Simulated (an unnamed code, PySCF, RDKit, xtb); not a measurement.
**CH5FO2Si: a search for the lowest isomer**

Task: start from the formula CH5FO2Si, draw up candidate structures, narrow them down in stages, and characterise the one that lies lowest at 298.15 K.

The funnel: GFN2-xTB relaxations, single points with a density functional, relaxations at B3LYP/6-31G*, harmonic vibrations, and a last energy at a higher level. All values are calculated.

4 further runs of the same task are left out: 4 set aside as unsound or not needed.

## Step 1: Possible bonding patterns

All bonding patterns within simple valence rules are listed by program: one Lewis structure each, at most two rings and one unusual centre or charged pair. O–O, O–halogen and N–halogen bonds and N–N–N chains are not drawn. That gives 19 candidates.

c025 O[Si-]([OH2+])CF; c055 O[SiH](O)CF; c127 OCO[SiH2]F; c166 OC[Si-]([OH2+])F; c215 OC[Si@H](O)F; c222 O[C@H](F)[SiH-][OH2+]; c238 C[Si](O)(O)F; c266 OC(O)[SiH2]F; c342 O[C@H](F)[OH+][SiH2-]; c428 [OH2+][SiH-]OCF; c438 OC(O)(F)[SiH3]; c612 O[SiH-][OH+]CF; c779 O[SiH2][C@H](O)F; c828 CO[Si@H](O)F; c892 C[OH+][Si-](O)F; c894 O[SiH2]OCF; c960 OC[OH+][SiH-]F; c961 O[C@H](F)O[SiH3]; c987 CO[Si-]([OH2+])F.

Candidates are built by distance geometry, with a force field where one applies, in up to four conformers (letters a to d). 2 starts with atoms placed at random are added, to find patterns that the rules miss.

## Step 2: Cheap relaxation of all starts

All 48 starts are relaxed the same way. One of them, c892a (enumerated, embedded by distance geometry and MMFF94), in full:

Contents of start.xyz:

```xyz
10
c892a
C      2.495817     0.095253    -2.718202
F      2.641311     2.584509    -1.301016
O      1.781785     0.104485    -1.515004
O      0.756996     1.803137     0.256939
Si     2.128534     1.313067    -0.455803
H      2.312297     1.031386    -3.319103
H      3.600409    -0.036644    -2.552094
H      2.168020    -0.756643    -3.309358
H      0.771335     0.233115    -1.714240
H      0.757205     2.657910     0.759943
```

Launch:

```console
$ xtb start.xyz --gfn 2 --opt
```

The program printed, cut to the lines that bear on the results:

```text
* xtb version 6.7.1
[...]
          :  # basis functions                  31          :
[...]
          :  # electrons                        32          :
[...]
          :  Hamiltonian                  GFN2-xTB          :
[...]
          :  net charge                          0          :
          :  unpaired electrons                  0          :
[...]
   *** convergence criteria satisfied after 12 iterations ***
[...]
   *** GEOMETRY OPTIMIZATION CONVERGED AFTER 68 ITERATIONS ***
[...]
   *** convergence criteria satisfied after 3 iterations ***
[...]
         ::                     SUMMARY                     ::
         :::::::::::::::::::::::::::::::::::::::::::::::::::::
         :: total energy             -19.340018141037 Eh    ::
         :: gradient norm              0.000528232849 Eh/a0 ::
         :: HOMO-LUMO gap              4.142262023257 eV    ::
         ::.................................................::
         :: SCC energy               -19.452510804841 Eh    ::
         :: -> isotropic ES            0.066346172324 Eh    ::
         :: -> anisotropic ES         -0.002370574082 Eh    ::
         :: -> anisotropic XC         -0.007541126276 Eh    ::
         :: -> dispersion             -0.004693976811 Eh    ::
         :: repulsion energy           0.112492663803 Eh    ::
         :: add. restraining           0.000000000000 Eh    ::
         :: total charge               0.000000000000 e     ::
         :::::::::::::::::::::::::::::::::::::::::::::::::::::
[...]
        16        2.0000           -0.3481983              -9.4750 (HOMO)
        17                         -0.1959730              -5.3327 (LUMO)
[...]
          | TOTAL ENERGY              -19.340018141037 Eh   |
          | GRADIENT NORM               0.000528232849 Eh/α |
          | HOMO-LUMO GAP               4.142262023257 eV   |
           -------------------------------------------------
[...]
```

## Step 3: Distinct minima at GFN2-xTB

48 of the 48 relaxations converged; 3 ended on a minimum already found. 45 distinct structures remain, the lowest 22 here:

| label | start | SMILES after | spin | energy (kcal/mol) | note |
| --- | --- | --- | --- | --- | --- |
| c828a | drawn | CO[Si@H](O)F | singlet | 0.0 |  |
| c828b | drawn | CO[Si@H](O)F | singlet | 1.2 |  |
| c238a | drawn | C[Si](O)(O)F | singlet | 4.4 |  |
| c127b | drawn | OCO[SiH2]F | singlet | 26.7 |  |
| c127a | drawn | OCO[SiH2]F | singlet | 28.6 |  |
| c894b | drawn | O[SiH2]OCF | singlet | 34.4 |  |
| c894a | drawn | O[SiH2]OCF | singlet | 36.1 |  |
| c894c | drawn | O[SiH2]OCF | singlet | 37.6 |  |
| c215c | drawn | OC[Si@H](O)F | singlet | 41.0 |  |
| c215a | drawn | OC[Si@H](O)F | singlet | 41.1 |  |
| c215b | drawn | OC[Si@H](O)F | singlet | 41.3 |  |
| c215d | drawn | OC[Si@H](O)F | singlet | 41.6 |  |
| c055a | drawn | O[SiH](O)CF | singlet | 44.1 |  |
| c055b | drawn | O[SiH](O)CF | singlet | 45.9 |  |
| c961a | drawn | O[C@H](F)O[SiH3] | singlet | 56.1 |  |
| c892a | drawn | [CH3][OH].[OH][Si][F] ‡ | singlet | 66.3 | fell apart |
| c892b | drawn | [CH3][OH].[OH][Si][F] ‡ | singlet | 66.7 | fell apart |
| c987a | drawn | [CH3][O][Si][F].[OH2] ‡ | singlet | 68.5 | fell apart |
| c266a | drawn | OC(O)[SiH2]F | singlet | 68.5 |  |
| c266b | drawn | OC(O)[SiH2]F | singlet | 69.1 |  |
| c266c | drawn | OC(O)[SiH2]F | singlet | 69.2 |  |
| c266d | drawn | OC(O)[SiH2]F | singlet | 70.5 |  |

‡ marks the bonded skeleton alone, with all bonds drawn single: no Lewis structure was assigned that passes a check against the bond lengths.

## Step 4: Screening with a density functional

A choice of the minima (the low ones first, few conformers of a pattern, up to a cap) and the lowest that fell apart get a single point at r2SCAN-D4/def2-SVP on the tight-binding geometry, and one at HF/STO-3G for comparison. The lowest singlets are also tried as triplets at the same geometry (label ending in t). The first, c828a:

Contents of input.yaml:

```yaml
crystal:
  periodic: [false, false, false]
  atoms:
    - symbol: C
      position_ang: [1.048097, 0.208628, -2.748077]
    - symbol: F
      position_ang: [3.555042, 2.080245, -1.921420]
    - symbol: O
      position_ang: [1.326931, 0.804846, -1.512768]
    - symbol: O
      position_ang: [2.477238, 1.988053, 0.490770]
    - symbol: Si
      position_ang: [2.756113, 1.165622, -0.857620]
    - symbol: H
      position_ang: [-0.024205, 0.293329, -2.923789]
    - symbol: H
      position_ang: [1.590164, 0.707423, -3.553400]
    - symbol: H
      position_ang: [1.328963, -0.846134, -2.733282]
    - symbol: H
      position_ang: [3.632704, 0.072845, -0.520429]
    - symbol: H
      position_ang: [1.760280, 2.614529, 0.557253]
basis:
  gaussian: {orbitals: def2-SVP}
hamiltonian: {xc: r2scan, dispersion: d4}
scf: {lower_state_search: off}
```

Launch:

```console
$ dft run input.yaml --threads 1 --pin off --max-ram 2610MiB --events-out events.jsonl --progress --plain --runs-dir runs
```

The program printed, cut to the lines that bear on the results:

```text
Warning: RAYON_NUM_THREADS=1 ignored (pool sized by the plan → 1); use --threads N
Functional definition: r2SCAN
  name "r2SCAN"
[...]
1078 factors; their error is unknown
[...]
mean field -15797.56978835 eV, -580.5499817446 hartree, gradient 2.2e-6 eV, S^2 0.000000; 0 other end points of the search recorded, 0 dependent functions left out
reference -15797.56979796 eV, -580.5499820975 hartree; 25, 25 occupied and 74, 74 virtual orbitals, 1078 factors
Total energy: -15797.61382704 eV, -580.5516001366 hartree
Checks for a lower state left out: stability, starts, cluster_reference, orbital_swaps, neighbouring_geometries, increment
```

Wall time 4.5 s (1 thread of Intel Xeon at 2.50GHz (Skylake/Cascade Lake), shared host).

Relative energies in kcal/mol, each column from its lowest structure that stays in one piece:

| label | SMILES | spin | GFN2-xTB | HF/STO-3G | r2SCAN-D4/def2-SVP |
| --- | --- | --- | --- | --- | --- |
| c238a | C[Si](O)(O)F | singlet | 4.4 | 0.0 | 0.0 |
| c828a | CO[Si@H](O)F | singlet | 0.0 | 13.5 | 23.9 |
| c828b | CO[Si@H](O)F | singlet | 1.2 | 15.6 | 24.4 |
| c127b | OCO[SiH2]F | singlet | 26.7 | 32.3 | 61.5 |
| c127a | OCO[SiH2]F | singlet | 28.6 | 34.4 | 61.7 |
| c892a | [CH3][OH].[OH][Si][F] ‡ | singlet | 66.3 | 54.7 | 74.6 |
| c238at | C[Si](O)(O)F | triplet | – | – | 189.1 |
| c828at | CO[Si@H](O)F | triplet | – | – | 216.1 |

‡ marks the bonded skeleton alone, with all bonds drawn single: no Lewis structure was assigned that passes a check against the bond lengths.

## Step 5: Third filter: density-functional geometries

3 candidates are relaxed at B3LYP/6-31G* (chosen among the lowest in one piece). The first, c238a:

Contents of input.yaml:

```yaml
crystal:
  periodic: [false, false, false]
  atoms:
    - {symbol: C, position_ang: [-0.423457, -0.111051, -1.422225]}
    - {symbol: F, position_ang: [-1.733287, 1.168916, 0.762414]}
    - {symbol: O, position_ang: [-2.478750, -1.274516, 0.402735]}
    - {symbol: O, position_ang: [-0.066871, -0.791837, 1.309700]}
    - {symbol: Si, position_ang: [-1.196868, -0.285691, 0.283673]}
    - {symbol: H, position_ang: [-0.100608, -1.071981, -1.808869]}
    - {symbol: H, position_ang: [0.445254, 0.537276, -1.386146]}
    - {symbol: H, position_ang: [-1.123556, 0.316811, -2.133971]}
    - {symbol: H, position_ang: [-3.301284, -1.058859, -0.026810]}
    - {symbol: H, position_ang: [-0.299097, -1.081282, 2.188804]}
basis:
  gaussian:
    orbitals: 6-31G_st_-spherical.json
hamiltonian:
  xc: {name: B3LYP}
scf:
  lower_state_search: "off"
relax:
  f_tol: 0.003
```

The basis set 6-31G* is read from a file made from the Basis Set Exchange's data (not shown).

Launch:

```console
$ dft run input.yaml --threads 1 --pin off --max-ram 2610MiB --events-out events.jsonl --progress --plain --runs-dir runs
```

The program printed, cut to the lines that bear on the results:

```text
Warning: RAYON_NUM_THREADS=1 ignored (pool sized by the plan → 1); use --threads N
[...]
Functional definition: B3LYP
  name "B3LYP"
[...]
910 factors; integrals over basis functions are off by at most 4.0e-4 eV
[...]
mean field -15811.30950492 eV, -581.0549070154 hartree, gradient 2.2e-6 eV, S^2 0.000000; 0 other end points of the search recorded, 0 dependent functions left out
[...]
Atom 6 at     0.462910     0.572039    -1.373194 Å, force    -0.001207    -0.001092    -0.000220 eV/Å
Atom 7 at    -1.103046     0.302818    -2.158685 Å, force     0.000124    -0.000158    -0.000492 eV/Å
Atom 8 at    -3.335441    -0.969365     0.211131 Å, force    -0.000870    -0.000114    -0.000290 eV/Å
Atom 9 at    -0.371995    -1.148276     2.137067 Å, force     0.000407     0.000223     0.000249 eV/Å
Dipole moment:    -0.241849    -0.073524    -0.068963 e Å
Checks for a lower state left out: stability, starts, cluster_reference, orbital_swaps, neighbouring_geometries, increment
```

Wall time 82 s (1 thread of Intel Xeon at 2.50GHz (Skylake/Cascade Lake), shared host).

Energy change by step (eV): 0.0000, -0.0483, -0.0693, -0.0732, -0.0776, -0.0791, -0.0808, -0.0815, -0.0820, -0.0825, -0.0826.

After the run. Bond lengths: C1–Si5 1.855 Å, F2–Si5 1.619 Å, O3–Si5 1.658 Å, O4–Si5 1.646 Å, C1–H6 1.095 Å, C1–H7 1.095 Å, C1–H8 1.095 Å, O3–H9 0.967 Å, O4–H10 0.968 Å. Some angles: C1–Si5–F2 108.9°, C1–Si5–O3 115.0°, C1–Si5–O4 108.1°, F2–Si5–O3 106.0°, F2–Si5–O4 111.0°, O3–Si5–O4 108.0°, Si5–C1–H6 110.5°, Si5–C1–H7 110.6°, Si5–C1–H8 111.4°, Si5–O3–H9 115.9°.

## Step 6: After refinement

| label | spin | r2SCAN-D4/def2-SVP (kcal/mol) | B3LYP/6-31G*, relaxed (kcal/mol) | time |
| --- | --- | --- | --- | --- |
| c238a | singlet | 0.0 | 0.0 | 82 s |
| c828a | singlet | 23.9 | 18.8 | 81 s |
| c828b | singlet | 24.4 | 18.9 | 2 min |

c238a: Bond lengths: C1–Si5 1.855 Å, F2–Si5 1.619 Å, O3–Si5 1.658 Å, O4–Si5 1.646 Å, C1–H6 1.095 Å, C1–H7 1.095 Å, C1–H8 1.095 Å, O3–H9 0.967 Å, O4–H10 0.968 Å. Some angles: C1–Si5–F2 108.9°, C1–Si5–O3 115.0°, C1–Si5–O4 108.1°, F2–Si5–O3 106.0°, F2–Si5–O4 111.0°, O3–Si5–O4 108.0°, Si5–C1–H6 110.5°, Si5–C1–H7 110.6°, Si5–C1–H8 111.4°, Si5–O3–H9 115.9°.

c828a: Bond lengths: C1–O3 1.425 Å, F2–Si5 1.612 Å, O3–Si5 1.643 Å, O4–Si5 1.640 Å, C1–H6 1.093 Å, C1–H7 1.096 Å, C1–H8 1.098 Å, Si5–H9 1.472 Å, O4–H10 0.968 Å. Some angles: C1–O3–Si5 124.2°, F2–Si5–O3 107.5°, F2–Si5–O4 111.8°, O3–Si5–O4 108.1°, O3–C1–H6 107.9°, O3–C1–H7 111.3°, O3–C1–H8 111.1°, F2–Si5–H9 107.5°, O3–Si5–H9 114.5°, O4–Si5–H9 107.5°.

c828b: Bond lengths: C1–O3 1.426 Å, F2–Si5 1.614 Å, O3–Si5 1.632 Å, O4–Si5 1.651 Å, C1–H6 1.095 Å, C1–H7 1.093 Å, C1–H8 1.097 Å, Si5–H9 1.470 Å, O4–H10 0.967 Å. Some angles: C1–O3–Si5 125.4°, F2–Si5–O3 112.2°, F2–Si5–O4 106.8°, O3–Si5–O4 109.4°, O3–C1–H6 111.3°, O3–C1–H7 107.8°, O3–C1–H8 110.5°, F2–Si5–H9 108.1°, O3–Si5–H9 106.5°, O4–Si5–H9 114.0°.

## Step 7: Vibrations and thermal terms

The lowest few in one piece go on as finalists. Harmonic vibrations at B3LYP/6-31G* test each finalist and give the zero-point energy and the thermal terms. The first, c238a:

Contents of input.yaml:

```yaml
crystal:
  periodic: [false, false, false]
  atoms:
    - {symbol: C, position_ang: [-0.399664, -0.101232, -1.422749]}
    - {symbol: F, position_ang: [-1.801312, 1.159926, 0.686410]}
    - {symbol: O, position_ang: [-2.451460, -1.347345, 0.316097]}
    - {symbol: O, position_ang: [-0.038125, -0.773274, 1.309652]}
    - {symbol: Si, position_ang: [-1.190753, -0.273357, 0.246574]}
    - {symbol: H, position_ang: [-0.049640, -1.074148, -1.782999]}
    - {symbol: H, position_ang: [0.462910, 0.572039, -1.373194]}
    - {symbol: H, position_ang: [-1.103046, 0.302818, -2.158685]}
    - {symbol: H, position_ang: [-3.335441, -0.969365, 0.211131]}
    - {symbol: H, position_ang: [-0.371995, -1.148276, 2.137067]}
basis:
  gaussian:
    orbitals: 6-31G_st_-spherical.json
hamiltonian:
  xc: {name: B3LYP}
scf:
  lower_state_search: "off"
phonons: {}
```

The basis set 6-31G* is read from a file made from the Basis Set Exchange's data (not shown).

Launch:

```console
$ dft run input.yaml --threads 1 --pin off --max-ram 2610MiB --events-out events.jsonl --progress --plain --runs-dir runs
```

The program printed, cut to the lines that bear on the results:

```text
Warning: RAYON_NUM_THREADS=1 ignored (pool sized by the plan → 1); use --threads N
[... 2 set-up lines as earlier in the session ...]
[...]
913 factors; integrals over basis functions are off by at most 4.2e-4 eV
[...]
mean field -15811.39208245 eV, -581.0579416835 hartree, gradient 5.2e-6 eV, S^2 0.000000; 0 other end points of the search recorded, 0 dependent functions left out
[...]
Atom 9 at    -0.371995    -1.148276     2.137067 Å, force     0.000297     0.000266     0.000197 eV/Å
Dipole moment:    -0.241850    -0.073527    -0.068961 e Å
Vibrations: 134.91 153.01 204.56 224.58 268.67 321.97 358.92 371.26 675.87 798.77 803.42 827.57 849.03 922.06 954.84 1001.46 1349.70 1494.38 1497.44 3059.68 3134.68 3138.77 3800.00 3808.82 cm⁻¹, zero-point energy 1.869333 eV
Checks for a lower state left out: stability, starts, cluster_reference, orbital_swaps, neighbouring_geometries, increment
```

It took 5.9 min on 1 thread of Intel Xeon at 2.50GHz (Skylake/Cascade Lake), shared host.

## Step 8: Thermal terms of the finalists

At 298.15 K and 1 atm, ideal gas, rigid rotor and harmonic oscillator:

| label | SMILES | spin | point group | lowest mode (cm⁻¹) | zero-point (kcal/mol) | G − E (kcal/mol) |
| --- | --- | --- | --- | --- | --- | --- |
| c238a | C[Si](O)(O)F | singlet | C1 | 135 | 43.1 | 23.4 |
| c828a | CO[Si@H](O)F | singlet | C1 | 63 | 43.4 | 23.2 |
| c828b | CO[Si@H](O)F | singlet | C1 | 75 | 43.4 | 23.2 |

Chiral structures get −RT ln 2 for their mirror image.

## Step 9: The final energy

Each finalist gets a single point at CCSD(T)/def2-SVP + MP2/def2-TZVPP - MP2/def2-SVP.

c238a, CCSD(T)/def2-SVP:

input.yaml, as its differences from that of step 7:

```diff
@@ -15,7 +15,5 @@
   gaussian:
-    orbitals: 6-31G_st_-spherical.json
-hamiltonian:
-  xc: {name: B3LYP}
-scf:
-  lower_state_search: "off"
-phonons: {}
+    orbitals: def2-SVP
+correlation:
+  method: ccsd_t
+  frozen_orbitals: {H: 0, O: 1, F: 1, C: 1, Si: 5}
```

Launch:

```console
$ dft run input.yaml --threads 1 --pin off --max-ram 2610MiB --events-out events.jsonl --progress --plain --runs-dir runs
```

The program printed, cut to the lines that bear on the results:

```text
Warning: RAYON_NUM_THREADS=1 ignored (pool sized by the plan → 1); use --threads N
Functional definition: HF
  name "HF"
[...]
957 factors; integrals over basis functions are off by at most 1.2e-3 eV
[...]
mean field -15748.29185818 eV, -578.7390512127 hartree, gradient 1.2e-6 eV, S^2 0.000000; 0 other end points of the search recorded, 0 dependent functions left out
9 core orbitals not correlated: weight in the atoms' cores, before any rotation towards them, 1.000 or more for the frozen orbitals, at most 0.000 for the correlated occupied ones
reference -15748.29185818 eV, -578.7390512127 hartree; 16, 16 occupied and 74, 74 virtual orbitals, 957 factors
second order -21.64585389 eV of doubles, -0.00000000 eV of singles
cycle   1  -21.96602601 eV  change   -3.2e-1 eV  update   9.3e-2
[...]
cycle   9  -22.51736278 eV  change    2.6e-7 eV  update   7.9e-6
perturbative correction -0.45282542 eV, -0.0166410274 hartree
Total energy: -15771.26204639 eV, -579.5831900594 hartree
```

It took 24 s on 1 thread of Intel Xeon at 2.50GHz (Skylake/Cascade Lake), shared host.

## Step 10: c238a at MP2/def2-TZVPP

Contents of input.yaml:

```yaml
crystal:
  periodic: [false, false, false]
  atoms:
    - symbol: C
      position_ang: [-0.399664, -0.101232, -1.422749]
    - symbol: F
      position_ang: [-1.801312, 1.159926, 0.686410]
    - symbol: O
      position_ang: [-2.451460, -1.347345, 0.316097]
    - symbol: O
      position_ang: [-0.038125, -0.773274, 1.309652]
    - symbol: Si
      position_ang: [-1.190753, -0.273357, 0.246574]
    - symbol: H
      position_ang: [-0.049640, -1.074148, -1.782999]
    - symbol: H
      position_ang: [0.462910, 0.572039, -1.373194]
    - symbol: H
      position_ang: [-1.103046, 0.302818, -2.158685]
    - symbol: H
      position_ang: [-3.335441, -0.969365, 0.211131]
    - symbol: H
      position_ang: [-0.371995, -1.148276, 2.137067]
basis:
  gaussian: {orbitals: def2-TZVPP}
correlation: {method: mp2, frozen_orbitals: {H: 0, O: 1, F: 1, C: 1, Si: 5}}
```

Launch:

```console
$ dft run input.yaml --threads 1 --pin off --max-ram 2610MiB --events-out events.jsonl --progress --plain --runs-dir runs
```

The program printed, cut to the lines that bear on the results:

```text
Warning: RAYON_NUM_THREADS=1 ignored (pool sized by the plan → 1); use --threads N
[... 2 set-up lines as earlier in the session ...]
[...]
1425 factors; integrals over basis functions are off by at most 1.1e-3 eV
[...]
mean field -15761.52899922 eV, -579.2255071732 hartree, gradient 2.5e-6 eV, S^2 0.000000; 0 other end points of the search recorded, 0 dependent functions left out
9 core orbitals not correlated: weight in the atoms' cores, before any rotation towards them, 1.000 or more for the frozen orbitals, at most 0.000 for the correlated occupied ones
reference -15761.52899922 eV, -579.2255071732 hartree; 16, 16 occupied and 211, 211 virtual orbitals, 1425 factors
second order -27.92918508 eV of doubles, -0.00000000 eV of singles
Total energy: -15789.45818430 eV, -580.2518857938 hartree
```

It took 20 s on 1 thread of Intel Xeon at 2.50GHz (Skylake/Cascade Lake), shared host; peak memory 0.51 GiB.

## Step 11: c828a at CCSD(T)/def2-SVP

Contents of input.yaml:

```yaml
crystal:
  periodic: [false, false, false]
  atoms:
    - {symbol: C, position_ang: [1.057344, 0.228743, -2.748470]}
    - {symbol: F, position_ang: [3.544898, 1.966894, -1.971894]}
    - {symbol: O, position_ang: [1.269775, 0.766915, -1.446554]}
    - {symbol: O, position_ang: [2.519322, 2.051968, 0.516806]}
    - {symbol: Si, position_ang: [2.745676, 1.150499, -0.834657]}
    - {symbol: H, position_ang: [-0.021519, 0.160678, -2.911783]}
    - {symbol: H, position_ang: [1.495103, 0.871507, -3.521171]}
    - {symbol: H, position_ang: [1.487342, -0.777604, -2.836110]}
    - {symbol: H, position_ang: [3.570712, -0.009574, -0.459413]}
    - {symbol: H, position_ang: [1.782674, 2.679361, 0.490485]}
basis:
  gaussian: {orbitals: def2-SVP}
correlation: {method: ccsd_t, frozen_orbitals: {H: 0, O: 1, F: 1, C: 1, Si: 5}}
```

Launch:

```console
$ dft run input.yaml --threads 1 --pin off --max-ram 2610MiB --events-out events.jsonl --progress --plain --runs-dir runs
```

The program printed, cut to the lines that bear on the results:

```text
Warning: RAYON_NUM_THREADS=1 ignored (pool sized by the plan → 1); use --threads N
[... 2 set-up lines as earlier in the session ...]
[...]
954 factors; integrals over basis functions are off by at most 1.5e-3 eV
[...]
mean field -15747.40758365 eV, -578.7065547230 hartree, gradient 1.8e-6 eV, S^2 0.000000; 0 other end points of the search recorded, 0 dependent functions left out
9 core orbitals not correlated: weight in the atoms' cores, before any rotation towards them, 1.000 or more for the frozen orbitals, at most 0.000 for the correlated occupied ones
reference -15747.40758365 eV, -578.7065547230 hartree; 16, 16 occupied and 74, 74 virtual orbitals, 954 factors
second order -21.51418388 eV of doubles, -0.00000000 eV of singles
cycle   1  -21.85654088 eV  change   -3.4e-1 eV  update   9.9e-2
[...]
cycle   9  -22.46403749 eV  change   -8.6e-8 eV  update   9.1e-6
perturbative correction -0.45668535 eV, -0.0167828769 hartree
Total energy: -15770.32830649 eV, -579.5488757512 hartree
```

Run time: 24 s. Hardware: 1 thread of Intel Xeon at 2.50GHz (Skylake/Cascade Lake), shared host.

(Part 1 of 2 ends here.)
